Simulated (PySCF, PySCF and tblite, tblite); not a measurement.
# C₇H₇FO: conformers and averaged spectra

Which conformers does C₇H₇FO (`COc1ccccc1F`) populate, and what do their averaged NMR parameters look like?

Programs: PySCF 2.14.0 with density-fitted response routines of our own, and tblite 0.8.0. All values are computed, except where a source is named. Atoms count from 0 throughout.

## 1. The starting structure

16 atoms, charge 0, multiplicity 1; geometry from: MMFF94s geometry.

Bonds of the start (Å): C0–H10 1.09, C0–H11 1.09, C0–H9 1.08, C0–O1 1.44, C2–C3 1.39, C2–C7 1.41, C3–C4 1.40, C3–H12 1.09, C4–C5 1.40, C4–H13 1.08, C5–C6 1.40, C5–H14 1.08, C6–C7 1.40, C6–H15 1.08, C7–F8 1.33, O1–C2 1.36.

## 2. GFN2-xTB relaxation, conformer 1

The job: settings as JSON, then the geometry in Å.

```
{"job": {"xc": "GFN2-xTB", "basis": "xTB", "kind": "relax"}, "charge": 0, "multiplicity": 1}
C      2.699500    -0.188100     0.085000
O      1.681800     0.820200    -0.018800
C      0.393300     0.392200    -0.014100
C     -0.044300    -0.924700     0.050700
C     -1.412000    -1.236800     0.048700
C     -2.364300    -0.217200    -0.055900
C     -1.941000     1.112500    -0.133900
C     -0.574300     1.409600    -0.107600
F     -0.200300     2.688200    -0.186100
H      3.659800     0.314200     0.084100
H      2.605100    -0.741600     1.024800
H      2.654700    -0.863300    -0.774100
H      0.653500    -1.754500     0.144000
H     -1.731000    -2.272400     0.098800
H     -3.422700    -0.447600    -0.064900
H     -2.665300     1.918200    -0.192000
```

Launch:

```
OMP_NUM_THREADS=1 python ens_run.py task.json out
```

The driver reads the study from task.json and runs its stages one after another.

Standard output:

```text
step      E/eV     max force
  0    -743.83997    1.452
  1    -743.88271    0.463
  2    -743.89383    0.234
  3    -743.90148    0.197
  4    -743.90408    0.162
  5    -743.90557    0.129
  6    -743.90669    0.092
  7    -743.90765    0.094
  8    -743.90811    0.044
  9    -743.90829    0.038
 10    -743.90829    0.038
 11    -743.90834    0.025
 12    -743.90844    0.015
 13    -743.90846    0.011
 14    -743.90849    0.013
 15    -743.90851    0.011
 16    -743.90852    0.011
 17    -743.90854    0.013
 18    -743.90857    0.014
 19    -743.90859    0.015
 20    -743.90860    0.011
 21    -743.90861    0.009
 22    -743.90862    0.008
 23    -743.90863    0.008
 24    -743.90864    0.007
 25    -743.90865    0.005
 26    -743.90865    0.005
 27    -743.90865    0.004
 28    -743.90866    0.003
```

Relaxing gained 0.069 eV and moved the atoms by 0.02 Å on average (rms).

**GFN2-xTB relaxation, conformer 2**

The job: settings as JSON, then the geometry in Å.

```
{"job": {"xc": "GFN2-xTB", "basis": "xTB", "kind": "relax"}, "charge": 0, "multiplicity": 1}
C      2.695700    -0.087700     0.199300
O      1.628600    -0.829100    -0.402200
C      0.369300    -0.370800    -0.204900
C     -0.629600    -1.141300    -0.824800
C     -1.979900    -0.802400    -0.709600
C     -2.359700     0.336300    -0.008600
C     -1.378100     1.126200     0.600000
C     -0.026200     0.775400     0.505700
F      0.866600     1.561700     1.109800
H      3.624300    -0.589700    -0.036000
H      2.735100     0.923800    -0.219900
H      2.589700    -0.068600     1.292500
H     -0.348100    -2.037100    -1.363000
H     -2.729800    -1.420200    -1.198400
H     -3.407100     0.618800     0.074900
H     -1.658300     2.013700     1.173600
```

Standard output:

```text
step      E/eV     max force
  0    -743.81949    1.523
  1    -743.86580    0.401
  2    -743.87885    0.377
  3    -743.88828    0.239
  4    -743.89194    0.172
  5    -743.89448    0.133
  6    -743.89637    0.147
  7    -743.89793    0.106
  8    -743.89875    0.069
  9    -743.89926    0.063
 10    -743.89976    0.070
 11    -743.90038    0.071
 12    -743.90102    0.069
 13    -743.90162    0.067
 14    -743.90217    0.064
 15    -743.90266    0.057
 16    -743.90305    0.048
 17    -743.90332    0.039
 18    -743.90332    0.039
 19    -743.90342    0.033
 20    -743.90358    0.018
 21    -743.90360    0.014
 22    -743.90363    0.017
 23    -743.90365    0.009
 24    -743.90366    0.008
 25    -743.90367    0.006
 26    -743.90367    0.005
 27    -743.90368    0.005
 28    -743.90368    0.005
 29    -743.90369    0.007
 30    -743.90369    0.007
 31    -743.90370    0.006
 32    -743.90370    0.005
 33    -743.90370    0.004
 34    -743.90370    0.004
```

Gain 0.084 eV; displacement 0.04 Å root mean square.

## 3. DFT optimisation, start 1: PBE0-D3(BJ)/def2-SVP

The job: settings as JSON, then the geometry in Å.

```
{"job": {"kind": "geom", "xc": "PBE0", "basis": "def2-SVP", "d3": "d3bj", "grid": 1, "maxiter": 40}, "charge": 0, "multiplicity": 1}
C      2.686605    -0.186432     0.086139
O      1.679982     0.790698    -0.007554
C      0.384863     0.386475    -0.016229
C     -0.110215    -0.769210     0.577536
C     -1.459582    -1.078200     0.502587
C     -2.341218    -0.248641    -0.162313
C     -1.869933     0.908677    -0.762688
C     -0.528687     1.211589    -0.684775
F     -0.076044     2.339961    -1.270999
H      3.627168     0.361426     0.075733
H      2.608765    -0.755113     1.018335
H      2.658871    -0.874676    -0.764729
H      0.553256    -1.437382     1.102895
H     -1.817318    -1.981487     0.973067
H     -3.389737    -0.494713    -0.217276
H     -2.528786     1.579554    -1.290805
```

Standard output:

```text
step      E/eV     max force
  0    -12114.28084   1.1520
  1    -12114.34351   0.2573
  2    -12114.35028   0.7182
  3    -12114.34176   0.4199
  4    -12114.36441   0.2843
  5    -12114.36821   0.2944
  6    -12114.37774   0.1345
  7    -12114.37701   0.3725
  8    -12114.38111   0.0675
  9    -12114.38184   0.0772
 10    -12114.38261   0.0563
 11    -12114.38282   0.0248
 12    -12114.38285   0.0182
```

It took 2.7 min on 1 thread of Arm Neoverse V1, shared host; peak memory 0.62 GiB.

Relaxing gained 0.102 eV and moved the atoms by 0.24 Å on average (rms).

## 4. DFT optimisation, start 2: PBE0-D3(BJ)/def2-SVP

The job: settings as JSON, then the geometry in Å.

```
{"job": {"kind": "geom", "xc": "PBE0", "basis": "def2-SVP", "d3": "d3bj", "grid": 1, "maxiter": 40}, "charge": 0, "multiplicity": 1}
C      2.709676    -0.100378     0.193508
O      1.624225    -0.802920    -0.373767
C      0.356580    -0.354096    -0.200406
C     -0.634754    -1.340246    -0.230820
C     -1.968498    -1.032509    -0.068313
C     -2.363067     0.280955     0.131650
C     -1.404981     1.274613     0.165778
C     -0.067442     0.959041     0.002193
F      0.813990     1.994472     0.049031
H      3.596774    -0.664016    -0.091283
H      2.784418     0.915706    -0.201848
H      2.640693    -0.061230     1.283488
H     -0.311337    -2.357113    -0.386781
H     -2.703975    -1.821584    -0.097747
H     -3.404363     0.530289     0.259810
H     -1.669565     2.309200     0.319464
```

Standard output:

```text
step      E/eV     max force
  0    -12114.26187   1.1205
  1    -12114.31252   0.3937
  2    -12114.31706   0.2479
  3    -12114.31859   0.4106
  4    -12114.32203   0.0711
  5    -12114.32326   0.0289
  6    -12114.32194   0.2326
  7    -12114.32378   0.0465
  8    -12114.32389   0.1164
  9    -12114.32422   0.0561
 10    -12114.32438   0.0351
 11    -12114.32460   0.0172
```

It took 2.4 min on 1 thread of Arm Neoverse V1, shared host; peak memory 0.62 GiB.

The energy fell by 0.063 eV, and the atoms moved 0.10 Å (root mean square).

## 5. Shieldings, conformer 1: WP04/pcSseg-1 in chloroform

The job: settings as JSON, then the geometry in Å.

```
{"job": {"xc": "WP04", "basis": "pcSseg-1", "solvent": "chloroform", "kind": "nmr", "pop": true}, "charge": 0, "multiplicity": 1}
C      2.671386    -0.160686     0.196855
O      1.691230     0.705564    -0.299659
C      0.402273     0.336446    -0.202080
C     -0.063461    -0.848137     0.373533
C     -1.433557    -1.121540     0.420595
C     -2.352988    -0.221321    -0.103359
C     -1.899094     0.966511    -0.683728
C     -0.543577     1.234413    -0.729863
F     -0.104343     2.361699    -1.282334
H      3.639100     0.324093     0.016689
H      2.555554    -0.334219     1.281248
H      2.657410    -1.136309    -0.321544
H      0.642995    -1.566341     0.790570
H     -1.774877    -2.053612     0.876126
H     -3.422978    -0.434200    -0.065760
H     -2.587085     1.700166    -1.108366
```

Standard output:

```text
coarse grid: 14120 points
cycle   1  E = -455.4914684000  dE =  1.400e+00  |g| = 1.038e+00  |ddm| = 3.991e+00
cycle   2  E = -455.2355330951  dE =  2.559e-01  |g| = 1.587e+00  |ddm| = 2.074e+00
cycle   3  E = -455.6662431053  dE = -4.307e-01  |g| = 2.352e-01  |ddm| = 1.379e+00
cycle   4  E = -455.6782123920  dE = -1.197e-02  |g| = 5.033e-02  |ddm| = 2.160e-01
cycle   5  E = -455.6786610496  dE = -4.487e-04  |g| = 2.087e-02  |ddm| = 5.028e-02
cycle   6  E = -455.6787434888  dE = -8.244e-05  |g| = 6.460e-03  |ddm| = 2.168e-02
cycle   7  E = -455.6787519998  dE = -8.511e-06  |g| = 1.856e-03  |ddm| = 6.358e-03
final grid: 138872 points
cycle   8  E = -455.7803988188  dE = -6.961e-05  |g| = 9.850e-03  |ddm| = 5.946e-02
cycle   9  E = -455.7803734455  dE =  2.537e-05  |g| = 1.541e-02  |ddm| = 1.742e-02
cycle  10  E = -455.7804190397  dE = -4.559e-05  |g| = 2.003e-03  |ddm| = 1.121e-02
cycle  11  E = -455.7804198464  dE = -8.067e-07  |g| = 2.345e-04  |ddm| = 1.706e-03
cycle  12  E = -455.7804198537  dE = -7.301e-09  |g| = 1.535e-04  |ddm| = 3.232e-04
cycle  13  E = -455.7804198578  dE = -4.124e-09  |g| = 3.477e-05  |ddm| = 1.452e-04
cycle  14  E = -455.7804198580  dE = -1.911e-10  |g| = 1.165e-05  |ddm| = 3.380e-05
converged SCF energy = -455.7804198580

GIAO shielding tensors (ppm)
atom      isotropic    diamagn.    paramagn.     s11        s22        s33       span
  0 C      116.274     245.067    -128.793     88.194     96.763    163.864     75.670
  1 O      229.295     398.220    -168.924    141.597    245.924    300.364    158.767
  2 C       17.855     258.173    -240.318    -42.173     -6.844    102.583    144.756
  3 C       55.759     259.996    -204.237    -33.596     37.007    163.867    197.463
  4 C       41.977     254.714    -212.737    -66.990     30.423    162.497    229.487
  5 C       47.198     255.513    -208.315    -56.009     36.074    161.529    217.538
  6 C       50.695     257.955    -207.259    -35.691     34.724    153.053    188.744
  7 C       11.972     251.872    -239.900    -54.891     15.870     74.937    129.828
  8 F      320.774     479.029    -158.256    256.285    300.088    405.948    149.664
  9 H       27.527      26.816       0.711     23.250     26.192     33.140      9.890
 10 H       27.938      29.734      -1.796     24.455     25.765     33.595      9.140
 11 H       27.952      29.531      -1.578     24.513     25.724     33.619      9.105
 12 H       24.844      34.316      -9.472     20.618     24.343     29.572      8.954
 13 H       24.512      30.819      -6.307     21.142     25.129     27.266      6.124
 14 H       24.703      29.463      -4.760     21.309     25.819     26.981      5.672
 15 H       24.530      29.066      -4.536     21.030     24.855     27.706      6.676
```

It took 29 s on 1 thread of Arm Neoverse V1, shared host; peak memory 1 GiB.

Key values: HOMO -7.75 eV, LUMO -2.38 eV; dipole 3.29 D.

## 6. Single-point energy, conformer 1: PBE0/def2-SVPD in chloroform

The job, as its differences from that of step 5:

```diff
@@ -1,2 +1,2 @@
-{"job": {"xc": "WP04", "basis": "pcSseg-1", "solvent": "chloroform", "kind": "nmr", "pop": true}, "charge": 0, "multiplicity": 1}
+{"job": {"xc": "PBE0", "basis": "def2-SVPD", "solvent": "chloroform", "kind": "sp"}, "charge": 0, "multiplicity": 1}
 C      2.671386    -0.160686     0.196855
```

Standard output:

```text
coarse grid: 14120 points
cycle   1  E = -445.0735154992  dE =  1.492e+00  |g| = 5.893e-01  |ddm| = 1.111e+01
cycle   2  E = -445.0148172459  dE =  5.870e-02  |g| = 8.136e-01  |ddm| = 2.939e+00
cycle   3  E = -445.1414802319  dE = -1.267e-01  |g| = 8.845e-02  |ddm| = 1.382e+00
cycle   4  E = -445.1431211929  dE = -1.641e-03  |g| = 3.014e-02  |ddm| = 2.818e-01
cycle   5  E = -445.1433417812  dE = -2.206e-04  |g| = 6.341e-03  |ddm| = 1.005e-01
cycle   6  E = -445.1433492228  dE = -7.442e-06  |g| = 2.734e-03  |ddm| = 2.144e-02
final grid: 138872 points
cycle   7  E = -445.2124218652  dE = -3.964e-05  |g| = 1.176e-02  |ddm| = 2.336e-01
cycle   8  E = -445.2123839258  dE =  3.794e-05  |g| = 1.834e-02  |ddm| = 4.997e-02
cycle   9  E = -445.2124500266  dE = -6.610e-05  |g| = 1.367e-03  |ddm| = 2.820e-02
cycle  10  E = -445.2124504817  dE = -4.551e-07  |g| = 2.578e-04  |ddm| = 3.455e-03
cycle  11  E = -445.2124504951  dE = -1.336e-08  |g| = 1.298e-04  |ddm| = 1.089e-03
cycle  12  E = -445.2124504992  dE = -4.077e-09  |g| = 3.554e-05  |ddm| = 3.882e-04
cycle  13  E = -445.2124504995  dE = -2.846e-10  |g| = 8.944e-06  |ddm| = 1.031e-04
converged SCF energy = -445.2124504995
```

Run time: 21 s. Hardware: 1 thread of Arm Neoverse V1, shared host; peak memory 0.97 GiB.

Key values: HOMO -6.60 eV, LUMO -0.33 eV; dipole 3.00 D.

## 7. Shieldings, conformer 2: WP04/pcSseg-1 in chloroform

The job: settings as JSON, then the geometry in Å.

```
{"job": {"xc": "WP04", "basis": "pcSseg-1", "solvent": "chloroform", "kind": "nmr", "pop": false}, "charge": 0, "multiplicity": 1}
C      2.698822    -0.073827     0.176756
O      1.627880    -0.759883    -0.430958
C      0.357182    -0.368140    -0.214995
C     -0.633552    -1.356280    -0.261018
C     -1.976730    -1.044234    -0.081575
C     -2.363586     0.273213     0.162978
C     -1.394007     1.270939     0.210898
C     -0.056978     0.952753     0.014602
F      0.844025     1.943591     0.032516
H      3.568438    -0.740851     0.106235
H      2.927942     0.874633    -0.331874
H      2.493057     0.133008     1.240872
H     -0.304505    -2.381099    -0.443743
H     -2.724656    -1.838889    -0.124487
H     -3.414729     0.527440     0.311707
H     -1.650228     2.317810     0.386044
```

Standard output:

```text
coarse grid: 14120 points
cycle   1  E = -455.4833994165  dE =  1.381e+00  |g| = 1.050e+00  |ddm| = 3.991e+00
cycle   2  E = -455.1997631016  dE =  2.836e-01  |g| = 1.635e+00  |ddm| = 2.101e+00
cycle   3  E = -455.6607947739  dE = -4.610e-01  |g| = 2.450e-01  |ddm| = 1.467e+00
cycle   4  E = -455.6740222777  dE = -1.323e-02  |g| = 5.431e-02  |ddm| = 2.359e-01
cycle   5  E = -455.6745304042  dE = -5.081e-04  |g| = 2.427e-02  |ddm| = 5.755e-02
cycle   6  E = -455.6746562564  dE = -1.259e-04  |g| = 6.548e-03  |ddm| = 2.551e-02
cycle   7  E = -455.6746662969  dE = -1.004e-05  |g| = 1.991e-03  |ddm| = 6.842e-03
cycle   8  E = -455.6746673202  dE = -1.023e-06  |g| = 3.991e-04  |ddm| = 1.891e-03
final grid: 138872 points
cycle   9  E = -455.7769517587  dE = -6.333e-05  |g| = 1.082e-02  |ddm| = 5.175e-02
cycle  10  E = -455.7769189205  dE =  3.284e-05  |g| = 1.735e-02  |ddm| = 1.896e-02
cycle  11  E = -455.7769750107  dE = -5.609e-05  |g| = 2.026e-03  |ddm| = 1.254e-02
cycle  12  E = -455.7769759026  dE = -8.919e-07  |g| = 3.380e-04  |ddm| = 2.012e-03
cycle  13  E = -455.7769759174  dE = -1.485e-08  |g| = 2.167e-04  |ddm| = 4.616e-04
cycle  14  E = -455.7769759277  dE = -1.025e-08  |g| = 3.920e-05  |ddm| = 1.964e-04
cycle  15  E = -455.7769759280  dE = -3.063e-10  |g| = 1.832e-05  |ddm| = 4.516e-05
converged SCF energy = -455.7769759280

GIAO shielding tensors (ppm)
atom      isotropic    diamagn.    paramagn.     s11        s22        s33       span
  0 C      110.758     244.187    -133.429     82.065     85.666    164.543     82.478
  1 O      230.739     400.126    -169.387    145.661    252.785    293.771    148.109
  2 C       18.750     257.533    -238.783    -41.155     -4.965    102.371    143.527
  3 C       45.470     255.052    -209.581    -44.225     33.038    147.597    191.821
  4 C       41.840     254.430    -212.589    -65.517     28.800    162.239    227.756
  5 C       45.491     255.170    -209.679    -56.911     32.097    161.286    218.197
  6 C       49.174     257.543    -208.369    -38.893     34.958    151.457    190.349
  7 C       10.988     253.586    -242.598    -51.974     14.490     70.449    122.422
  8 F      316.810     481.331    -164.520    265.638    301.295    383.498    117.861
  9 H       27.719      27.070       0.649     23.633     26.136     33.388      9.756
 10 H       27.167      29.086      -1.918     22.649     26.932     31.922      9.273
 11 H       27.968      29.942      -1.975     24.633     26.272     32.998      8.365
 12 H       24.625      31.810      -7.185     20.992     24.303     28.581      7.589
 13 H       24.527      29.646      -5.119     21.266     25.304     27.012      5.746
 14 H       24.656      29.360      -4.704     21.378     25.665     26.924      5.546
 15 H       24.503      30.327      -5.824     21.080     24.567     27.860      6.781
```

Run time: 27 s. Hardware: 1 thread of Arm Neoverse V1, shared host; peak memory 1 GiB.

This run: HOMO -7.84 eV, LUMO -2.45 eV; dipole 1.03 D.

## 8. Single-point energy, conformer 2: PBE0/def2-SVPD in chloroform

The job, as its differences from that of step 7:

```diff
@@ -1,2 +1,2 @@
-{"job": {"xc": "WP04", "basis": "pcSseg-1", "solvent": "chloroform", "kind": "nmr", "pop": false}, "charge": 0, "multiplicity": 1}
+{"job": {"xc": "PBE0", "basis": "def2-SVPD", "solvent": "chloroform", "kind": "sp"}, "charge": 0, "multiplicity": 1}
 C      2.698822    -0.073827     0.176756
```

Standard output:

```text
coarse grid: 14120 points
cycle   1  E = -445.0654978522  dE =  1.468e+00  |g| = 6.034e-01  |ddm| = 1.084e+01
cycle   2  E = -444.9945198406  dE =  7.098e-02  |g| = 8.574e-01  |ddm| = 2.515e+00
cycle   3  E = -445.1364335126  dE = -1.419e-01  |g| = 9.027e-02  |ddm| = 1.482e+00
cycle   4  E = -445.1381669797  dE = -1.733e-03  |g| = 3.212e-02  |ddm| = 3.154e-01
cycle   5  E = -445.1384115213  dE = -2.445e-04  |g| = 7.665e-03  |ddm| = 1.057e-01
cycle   6  E = -445.1384232247  dE = -1.170e-05  |g| = 3.052e-03  |ddm| = 2.364e-02
cycle   7  E = -445.1384255321  dE = -2.307e-06  |g| = 5.220e-04  |ddm| = 8.397e-03
final grid: 138872 points
cycle   8  E = -445.2078352626  dE = -3.687e-05  |g| = 1.041e-02  |ddm| = 2.207e-01
cycle   9  E = -445.2078122414  dE =  2.302e-05  |g| = 1.538e-02  |ddm| = 5.247e-02
cycle  10  E = -445.2078576091  dE = -4.537e-05  |g| = 1.388e-03  |ddm| = 2.642e-02
cycle  11  E = -445.2078580566  dE = -4.475e-07  |g| = 2.019e-04  |ddm| = 2.874e-03
cycle  12  E = -445.2078580638  dE = -7.135e-09  |g| = 1.113e-04  |ddm| = 8.352e-04
cycle  13  E = -445.2078580665  dE = -2.698e-09  |g| = 2.959e-05  |ddm| = 2.692e-04
cycle  14  E = -445.2078580667  dE = -1.996e-10  |g| = 7.453e-06  |ddm| = 8.908e-05
converged SCF energy = -445.2078580667
```

Run time: 22 s. Hardware: 1 thread of Arm Neoverse V1, shared host; peak memory 0.98 GiB.

In short: HOMO -6.68 eV, LUMO -0.41 eV; dipole 0.88 D.

## 9. Couplings, conformer 1: B3LYP/pcJ-1+pcSseg-1

The job: settings as JSON, then the geometry in Å.

```
{"job": {"xc": "B3LYP", "basis": {"default": "pcSseg-1", "H": "pcJ-1", "F": "pcJ-1"}, "nuclei": ["H", "F", "P", "Si", "B"], "kind": "j"}, "charge": 0, "multiplicity": 1}
C      2.671386    -0.160686     0.196855
O      1.691230     0.705564    -0.299659
C      0.402273     0.336446    -0.202080
C     -0.063461    -0.848137     0.373533
C     -1.433557    -1.121540     0.420595
C     -2.352988    -0.221321    -0.103359
C     -1.899094     0.966511    -0.683728
C     -0.543577     1.234413    -0.729863
F     -0.104343     2.361699    -1.282334
H      3.639100     0.324093     0.016689
H      2.555554    -0.334219     1.281248
H      2.657410    -1.136309    -0.321544
H      0.642995    -1.566341     0.790570
H     -1.774877    -2.053612     0.876126
H     -3.422978    -0.434200    -0.065760
H     -2.587085     1.700166    -1.108366
```

Standard output:

```text
coarse grid: 14120 points
cycle   1  E = -445.8015219326  dE =  1.492e+00  |g| = 7.125e-01  |ddm| = 3.753e+00
cycle   2  E = -445.6931059046  dE =  1.084e-01  |g| = 1.061e+00  |ddm| = 1.598e+00
cycle   3  E = -445.8928842105  dE = -1.998e-01  |g| = 1.299e-01  |ddm| = 9.733e-01
cycle   4  E = -445.8964407983  dE = -3.557e-03  |g| = 4.141e-02  |ddm| = 1.399e-01
cycle   5  E = -445.8968329246  dE = -3.921e-04  |g| = 9.814e-03  |ddm| = 4.271e-02
cycle   6  E = -445.8968481356  dE = -1.521e-05  |g| = 5.337e-03  |ddm| = 1.230e-02
cycle   7  E = -445.8968550857  dE = -6.950e-06  |g| = 1.215e-03  |ddm| = 5.523e-03
final grid: 138872 points
cycle   8  E = -445.9806551479  dE = -7.728e-05  |g| = 8.273e-03  |ddm| = 3.728e-02
cycle   9  E = -445.9806316744  dE =  2.347e-05  |g| = 1.353e-02  |ddm| = 1.614e-02
cycle  10  E = -445.9806688913  dE = -3.722e-05  |g| = 1.759e-03  |ddm| = 1.226e-02
cycle  11  E = -445.9806696545  dE = -7.632e-07  |g| = 3.562e-04  |ddm| = 2.127e-03
cycle  12  E = -445.9806696741  dE = -1.957e-08  |g| = 2.196e-04  |ddm| = 5.103e-04
cycle  13  E = -445.9806696842  dE = -1.013e-08  |g| = 2.858e-05  |ddm| = 1.892e-04
cycle  14  E = -445.9806696843  dE = -1.581e-10  |g| = 1.172e-05  |ddm| = 3.321e-05
converged SCF energy = -445.9806696843

Indirect spin-spin couplings (Hz)
  i      j    bonds     total        FC       PSO       DSO        SD
  8 F    9 H    5     -0.352    -0.166     0.500    -0.635    -0.050
  8 F   12 H    4      8.095     8.262     1.499    -1.492    -0.174
  8 F   13 H    5     -1.779    -0.906     0.713    -1.406    -0.180
  8 F   14 H    4      3.701     4.130     1.063    -1.341    -0.151
  8 F   15 H    3     11.374    15.034    -2.863     0.024    -0.821
  9 H   10 H    2    -12.671   -12.437     2.184    -2.419         -
  9 H   11 H    2    -12.636   -12.400     2.185    -2.421         -
  9 H   12 H    5     -0.323    -0.143     0.965    -1.144         -
 10 H   11 H    2     -9.721    -9.574     2.076    -2.224         -
 10 H   14 H    7     -0.317    -0.158     0.663    -0.822         -
 10 H   15 H    6     -0.204    -0.019     0.839    -1.024         -
 11 H   14 H    7     -0.317    -0.158     0.662    -0.821         -
 11 H   15 H    6     -0.206    -0.021     0.834    -1.019         -
 12 H   13 H    3      9.093     9.275    -0.042    -0.140         -
 12 H   14 H    4      1.021     1.319     1.426    -1.723         -
 13 H   14 H    3      8.414     8.656     0.180    -0.422         -
 13 H   15 H    4      1.065     1.376     1.478    -1.789         -
 14 H   15 H    3      8.947     9.153     0.169    -0.376         -
```

Run time: 48 s. Hardware: 1 thread of Arm Neoverse V1, shared host; peak memory 1.1 GiB.

This run: HOMO -6.29 eV, LUMO -0.40 eV; dipole 2.46 D.

(Part 1 of 2 ends here.)
